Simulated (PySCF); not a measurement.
# CH4BBr: core binding energies at several levels of theory, part 2 of 2

PySCF 2.14.0. Atoms count from 0.

**7. X-ray photoelectron lines: HF, X2C**

Job settings and geometry (Å):

```
{"job": {"kind": "xps", "xc": "HF"}, "charge": 0, "multiplicity": 1}
C     -0.731763    -0.339538    -0.180590
B      0.743889     0.136077    -0.256180
Br     2.200683    -1.096822    -0.351020
H     -1.224383     0.132986     0.687493
H     -1.267948     0.056474    -1.062548
H     -0.872933    -1.427401    -0.134930
H      1.055188     1.301627    -0.268669
```

Level: delta-SCF UKS HF, pcX-2 on the ionised atom, pcseg-1 elsewhere, spin-free X2C.

What it wrote:

```text
ground state, core basis on atom 0 (C), 106 functions
  cycle   1  E = -2661.78567970  |g| = 3.26e-01
  cycle   2  E = -2661.82382474  |g| = 1.30e-01
  cycle   3  E = -2661.82944262  |g| = 3.68e-02
  cycle   4  E = -2661.83010456  |g| = 5.15e-03
  cycle   5  E = -2661.83012310  |g| = 1.73e-03
  cycle   6  E = -2661.83012507  |g| = 5.33e-04
  cycle   7  E = -2661.83012532  |g| = 1.58e-04
  E(ground) = -2661.83012532 Eh
hole in C 1s of atom 0
  cycle   1  E = -2650.60793898  |g| = 1.49e+00
  cycle   2  E = -2650.97675372  |g| = 7.22e-01
  cycle   3  E = -2651.14796593  |g| = 9.54e-02
  cycle   4  E = -2651.15172339  |g| = 1.95e-02
  cycle   5  E = -2651.15220153  |g| = 1.27e-02
  cycle   6  E = -2651.15251751  |g| = 5.84e-03
  cycle   7  E = -2651.15259854  |g| = 1.40e-03
  cycle   8  E = -2651.15260234  |g| = 4.01e-04
  E(ion) = -2651.15260234 Eh   <S^2> = 0.7814   hole on atom = 1.000   binding energy = 290.550 eV
ground state, core basis on atom 1 (B), 106 functions
  cycle   1  E = -2661.82655950  |g| = 2.42e-02
  cycle   2  E = -2661.82663485  |g| = 3.81e-03
  cycle   3  E = -2661.82663872  |g| = 1.32e-03
  cycle   4  E = -2661.82663926  |g| = 2.12e-04
  E(ground) = -2661.82663926 Eh
hole in B 1s of atom 1
  cycle   1  E = -2654.16133133  |g| = 1.14e+00
  cycle   2  E = -2654.32212467  |g| = 6.93e-01
  cycle   3  E = -2654.54456825  |g| = 1.85e-01
  cycle   4  E = -2654.56364491  |g| = 2.64e-02
  cycle   5  E = -2654.56471562  |g| = 1.50e-02
  cycle   6  E = -2654.56529554  |g| = 8.21e-03
  cycle   7  E = -2654.56553463  |g| = 4.22e-03
  cycle   8  E = -2654.56560232  |g| = 2.60e-03
  cycle   9  E = -2654.56563911  |g| = 1.65e-03
  cycle  10  E = -2654.56566138  |g| = 9.92e-04
  cycle  11  E = -2654.56567075  |g| = 6.23e-04
  cycle  12  E = -2654.56567526  |g| = 3.06e-04
  E(ion) = -2654.56567526 Eh   <S^2> = 0.8137   hole on atom = 1.000   binding energy = 197.581 eV
```

Wall time 6.8 s (1 thread of Arm Neoverse N1, shared host); peak memory 0.41 GiB.

Binding energies by hole, beside the orbital energy of the ground state; the difference holds orbital relaxation and, for a density functional, its self-interaction error:

| hole | stands for | environment | ΔSCF (eV) | −ε (eV) | ⟨S²⟩ |
| --- | --- | --- | --- | --- | --- |
| C1s on C0 | C0 | methyl carbon bonded to B | 290.55 | 305.4 | 0.781 |
| B1s on B1 | B1 | boron bonded to C, Br, H | 197.58 | 208.6 | 0.814 |

**8. Core holes by ΔSCF: SCAN, X2C**

Same as in step 7 but for these lines:

```diff
@@ -1,2 +1,2 @@
-{"job": {"kind": "xps", "xc": "HF"}, "charge": 0, "multiplicity": 1}
+{"job": {"kind": "xps", "basis": "pcX-1"}, "charge": 0, "multiplicity": 1}
 C     -0.731763    -0.339538    -0.180590
```

Method: delta-SCF UKS SCAN, pcX-1 on the ionised atom, pcseg-1 elsewhere, spin-free X2C.

What it wrote:

```text
ground state, core basis on atom 0 (C), 85 functions
  cycle   1  E = -2663.96719604  |g| = 3.71e-01
  cycle   2  E = -2663.95223259  |g| = 4.43e-01
  cycle   3  E = -2664.00204148  |g| = 3.07e-02
  cycle   4  E = -2664.00226328  |g| = 1.29e-02
  cycle   5  E = -2664.00230760  |g| = 5.13e-03
  cycle   6  E = -2664.00231640  |g| = 1.76e-03
  cycle   7  E = -2664.00231646  |g| = 1.57e-04
  E(ground) = -2664.14930835 Eh
hole in C 1s of atom 0
  cycle   1  E = -2652.77069704  |g| = 1.50e+00
  cycle   2  E = -2652.19300237  |g| = 1.70e+00
  cycle   3  E = -2653.24281096  |g| = 3.77e-01
  cycle   4  E = -2653.26552098  |g| = 2.88e-01
  cycle   5  E = -2653.32138387  |g| = 4.13e-02
  cycle   6  E = -2653.32247707  |g| = 6.20e-03
  cycle   7  E = -2653.32250449  |g| = 1.96e-03
  cycle   8  E = -2653.32250766  |g| = 7.82e-04
  cycle   9  E = -2653.32250948  |g| = 2.60e-04
  E(ion) = -2653.46757965 Eh   <S^2> = 0.7655   hole on atom = 1.000   binding energy = 290.665 eV
ground state, core basis on atom 1 (B), 85 functions
  cycle   1  E = -2663.99854900  |g| = 3.49e-02
  cycle   2  E = -2663.99834545  |g| = 3.95e-02
  cycle   3  E = -2663.99878363  |g| = 5.69e-03
  cycle   4  E = -2663.99878970  |g| = 3.57e-03
  cycle   5  E = -2663.99879264  |g| = 2.19e-04
  E(ground) = -2664.14731243 Eh
hole in B 1s of atom 1
  cycle   1  E = -2656.34242739  |g| = 1.16e+00
  cycle   2  E = -2654.49727846  |g| = 1.99e+00
  cycle   3  E = -2656.54284148  |g| = 5.27e-01
  cycle   4  E = -2656.69304010  |g| = 2.94e-01
  cycle   5  E = -2656.75278997  |g| = 6.31e-02
  cycle   6  E = -2656.75506361  |g| = 3.26e-02
  cycle   7  E = -2656.75578057  |g| = 1.07e-02
  cycle   8  E = -2656.75592248  |g| = 4.76e-03
  cycle   9  E = -2656.75597230  |g| = 3.71e-03
  cycle  10  E = -2656.75600099  |g| = 2.01e-03
  cycle  11  E = -2656.75600715  |g| = 6.02e-04
  cycle  12  E = -2656.75600809  |g| = 1.46e-04
  E(ion) = -2656.90177146 Eh   <S^2> = 0.8508   hole on atom = 1.000   binding energy = 197.161 eV
```

Wall time 8.4 s (1 thread of Arm Neoverse N1, shared host); peak memory 0.41 GiB.

The holes in one table. −ε is the ground-state orbital energy:

| hole | stands for | environment | ΔSCF (eV) | −ε (eV) | ⟨S²⟩ |
| --- | --- | --- | --- | --- | --- |
| C1s on C0 | C0 | methyl carbon bonded to B | 290.66 | 273.3 | 0.765 |
| B1s on B1 | B1 | boron bonded to C, Br, H | 197.16 (doubtful) | 181.4 | 0.851 |

Doubtful: the ion did not converge, its hole moved, or its ⟨S²⟩ is well above 0.75.

**9. Core holes by ΔSCF: SCAN, X2C**

Same as in step 8 but for these lines:

```diff
@@ -1,2 +1,2 @@
-{"job": {"kind": "xps", "basis": "pcX-1"}, "charge": 0, "multiplicity": 1}
+{"job": {"kind": "xps", "basis": "def2-TZVP"}, "charge": 0, "multiplicity": 1}
 C     -0.731763    -0.339538    -0.180590
```

Method: delta-SCF UKS SCAN, def2-TZVP on the ionised atom, pcseg-1 elsewhere, spin-free X2C.

What it wrote:

```text
ground state, core basis on atom 0 (C), 92 functions
  cycle   1  E = -2663.98225313  |g| = 3.82e-01
  cycle   2  E = -2663.96501194  |g| = 4.60e-01
  cycle   3  E = -2664.01931455  |g| = 3.25e-02
  cycle   4  E = -2664.01957210  |g| = 1.49e-02
  cycle   5  E = -2664.01963418  |g| = 5.99e-03
  cycle   6  E = -2664.01964607  |g| = 1.66e-03
  cycle   7  E = -2664.01964758  |g| = 1.96e-04
  E(ground) = -2664.16696738 Eh
hole in C 1s of atom 0
  cycle   1  E = -2652.78656359  |g| = 1.46e+00
  cycle   2  E = -2652.22684598  |g| = 1.57e+00
  cycle   3  E = -2653.22478598  |g| = 4.15e-01
  cycle   4  E = -2653.27210248  |g| = 2.80e-01
  cycle   5  E = -2653.32474018  |g| = 3.61e-02
  cycle   6  E = -2653.32558239  |g| = 6.99e-03
  cycle   7  E = -2653.32561884  |g| = 2.03e-03
  cycle   8  E = -2653.32562119  |g| = 8.28e-04
  cycle   9  E = -2653.32562156  |g| = 2.74e-04
  E(ion) = -2653.47070764 Eh   <S^2> = 0.7643   hole on atom = 1.000   binding energy = 291.060 eV
ground state, core basis on atom 1 (B), 92 functions
  cycle   1  E = -2664.01500330  |g| = 3.03e-02
  cycle   2  E = -2664.01464978  |g| = 4.22e-02
  cycle   3  E = -2664.01523216  |g| = 4.87e-03
  cycle   4  E = -2664.01524567  |g| = 1.29e-03
  cycle   5  E = -2664.01523805  |g| = 2.12e-04
  E(ground) = -2664.16376081 Eh
hole in B 1s of atom 1
  cycle   1  E = -2656.35721133  |g| = 1.14e+00
  cycle   2  E = -2654.60079867  |g| = 1.83e+00
  cycle   3  E = -2656.50595701  |g| = 5.77e-01
  cycle   4  E = -2656.73670638  |g| = 1.74e-01
  cycle   5  E = -2656.75452034  |g| = 7.20e-02
  cycle   6  E = -2656.75806639  |g| = 2.21e-02
  cycle   7  E = -2656.75846167  |g| = 9.13e-03
  cycle   8  E = -2656.75861452  |g| = 4.64e-03
  cycle   9  E = -2656.75869518  |g| = 3.43e-03
  cycle  10  E = -2656.75871956  |g| = 1.63e-03
  cycle  11  E = -2656.75872552  |g| = 5.66e-04
  cycle  12  E = -2656.75872749  |g| = 1.21e-04
  E(ion) = -2656.90510268 Eh   <S^2> = 0.8381   hole on atom = 1.000   binding energy = 197.518 eV
```

Run time: 9.7 s. Hardware: 1 thread of Arm Neoverse N1, shared host; peak memory 0.41 GiB.

Binding energies by hole, beside the orbital energy of the ground state; the difference holds orbital relaxation and, for a density functional, its self-interaction error:

| hole | stands for | environment | ΔSCF (eV) | −ε (eV) | ⟨S²⟩ |
| --- | --- | --- | --- | --- | --- |
| C1s on C0 | C0 | methyl carbon bonded to B | 291.06 | 273.3 | 0.764 |
| B1s on B1 | B1 | boron bonded to C, Br, H | 197.52 | 181.5 | 0.838 |

**10. X-ray photoelectron lines: SCAN, non-relativistic**

Same as in step 9 but for these lines:

```diff
@@ -1,2 +1,2 @@
-{"job": {"kind": "xps", "basis": "def2-TZVP"}, "charge": 0, "multiplicity": 1}
+{"job": {"kind": "xps", "x2c": false}, "charge": 0, "multiplicity": 1}
 C     -0.731763    -0.339538    -0.180590
```

With the program's defaults for keys left out, this is: delta-SCF UKS SCAN, pcX-2 on the ionised atom, pcseg-1 elsewhere, non-relativistic.

What it wrote:

```text
ground state, core basis on atom 0 (C), 106 functions
  cycle   1  E = -2639.16420302  |g| = 3.79e-01
  cycle   2  E = -2639.14274562  |g| = 4.70e-01
  cycle   3  E = -2639.19920870  |g| = 3.67e-02
  cycle   4  E = -2639.19941738  |g| = 2.66e-02
  cycle   5  E = -2639.19964968  |g| = 4.76e-03
  cycle   6  E = -2639.19965857  |g| = 1.67e-03
  cycle   7  E = -2639.19965933  |g| = 1.60e-04
  E(ground) = -2639.34450841 Eh
hole in C 1s of atom 0
  cycle   1  E = -2627.96860202  |g| = 1.50e+00
  cycle   2  E = -2627.36981014  |g| = 1.73e+00
  cycle   3  E = -2628.44473284  |g| = 3.74e-01
  cycle   4  E = -2628.46466028  |g| = 2.95e-01
  cycle   5  E = -2628.52255721  |g| = 4.39e-02
  cycle   6  E = -2628.52363486  |g| = 7.13e-03
  cycle   7  E = -2628.52367651  |g| = 2.45e-03
  cycle   8  E = -2628.52367904  |g| = 8.44e-04
  cycle   9  E = -2628.52367887  |g| = 3.14e-04
  E(ion) = -2628.66665764 Eh   <S^2> = 0.7657   hole on atom = 1.000   binding energy = 290.559 eV
ground state, core basis on atom 1 (B), 106 functions
  cycle   1  E = -2639.19380639  |g| = 4.09e-02
  cycle   2  E = -2639.19348414  |g| = 4.03e-02
  cycle   3  E = -2639.19396145  |g| = 1.38e-02
  cycle   4  E = -2639.19402519  |g| = 1.56e-03
  cycle   5  E = -2639.19402554  |g| = 2.14e-04
  E(ground) = -2639.34073978 Eh
hole in B 1s of atom 1
  cycle   1  E = -2631.53603255  |g| = 1.16e+00
  cycle   2  E = -2629.67759340  |g| = 2.02e+00
  cycle   3  E = -2631.75131269  |g| = 5.18e-01
  cycle   4  E = -2631.88568700  |g| = 3.06e-01
  cycle   5  E = -2631.94938894  |g| = 6.17e-02
  cycle   6  E = -2631.95149342  |g| = 3.24e-02
  cycle   7  E = -2631.95218644  |g| = 1.12e-02
  cycle   8  E = -2631.95233005  |g| = 4.55e-03
  cycle   9  E = -2631.95237380  |g| = 3.64e-03
  cycle  10  E = -2631.95240399  |g| = 2.09e-03
  cycle  11  E = -2631.95241176  |g| = 7.82e-04
  cycle  12  E = -2631.95241270  |g| = 2.02e-04
  E(ion) = -2632.09629227 Eh   <S^2> = 0.8505   hole on atom = 1.000   binding energy = 197.131 eV
```

It took 10 s on 1 thread of Arm Neoverse N1, shared host; peak memory 0.41 GiB.

Binding energies by hole, beside the orbital energy of the ground state; the difference holds orbital relaxation and, for a density functional, its self-interaction error:

| hole | stands for | environment | ΔSCF (eV) | −ε (eV) | ⟨S²⟩ |
| --- | --- | --- | --- | --- | --- |
| C1s on C0 | C0 | methyl carbon bonded to B | 290.56 | 273.3 | 0.766 |
| B1s on B1 | B1 | boron bonded to C, Br, H | 197.13 (doubtful) | 181.5 | 0.850 |

Doubtful: the ion did not converge, its hole moved, or its ⟨S²⟩ is well above 0.75.

**11. Outcome**

This closing draws on all 2 parts.

| quantity | value |
| --- | --- |
| rotational constants (main isotopes) | 40.20, 3.59, 3.36 GHz |
| C1s binding energies, SCAN/pcX-2 | C0 290.66 eV |
| C1s binding energies, B3LYP/pcX-2 | C0 290.73 eV |
| B1s binding energies, B3LYP/pcX-2 | B1 197.43 eV |
| C1s binding energies, PBE0/pcX-2 | C0 290.20 eV |
| B1s binding energies, PBE0/pcX-2 | B1 196.85 eV |
| C1s binding energies, PBE/pcX-2 | C0 289.80 eV |
| B1s binding energies, PBE/pcX-2 | B1 196.24 eV |
| C1s binding energies, HF/pcX-2 | C0 290.55 eV |
| B1s binding energies, HF/pcX-2 | B1 197.58 eV |
| C1s binding energies, SCAN/pcX-1 | C0 290.66 eV |
| C1s binding energies, SCAN/def2-TZVP | C0 291.06 eV |
| B1s binding energies, SCAN/def2-TZVP | B1 197.52 eV |
| C1s binding energies, SCAN/pcX-2, non-relativistic | C0 290.56 eV |

**Reading.** Single values in the summary come from the first run of each kind that ended normally (SCAN/pcX-2), which need not be the best level. The optimisation took 4 steps and gained 0.091 eV; among the close pairs (by a distance rule), B1–Br2 changed most, from 1.851 to 1.911 Å.
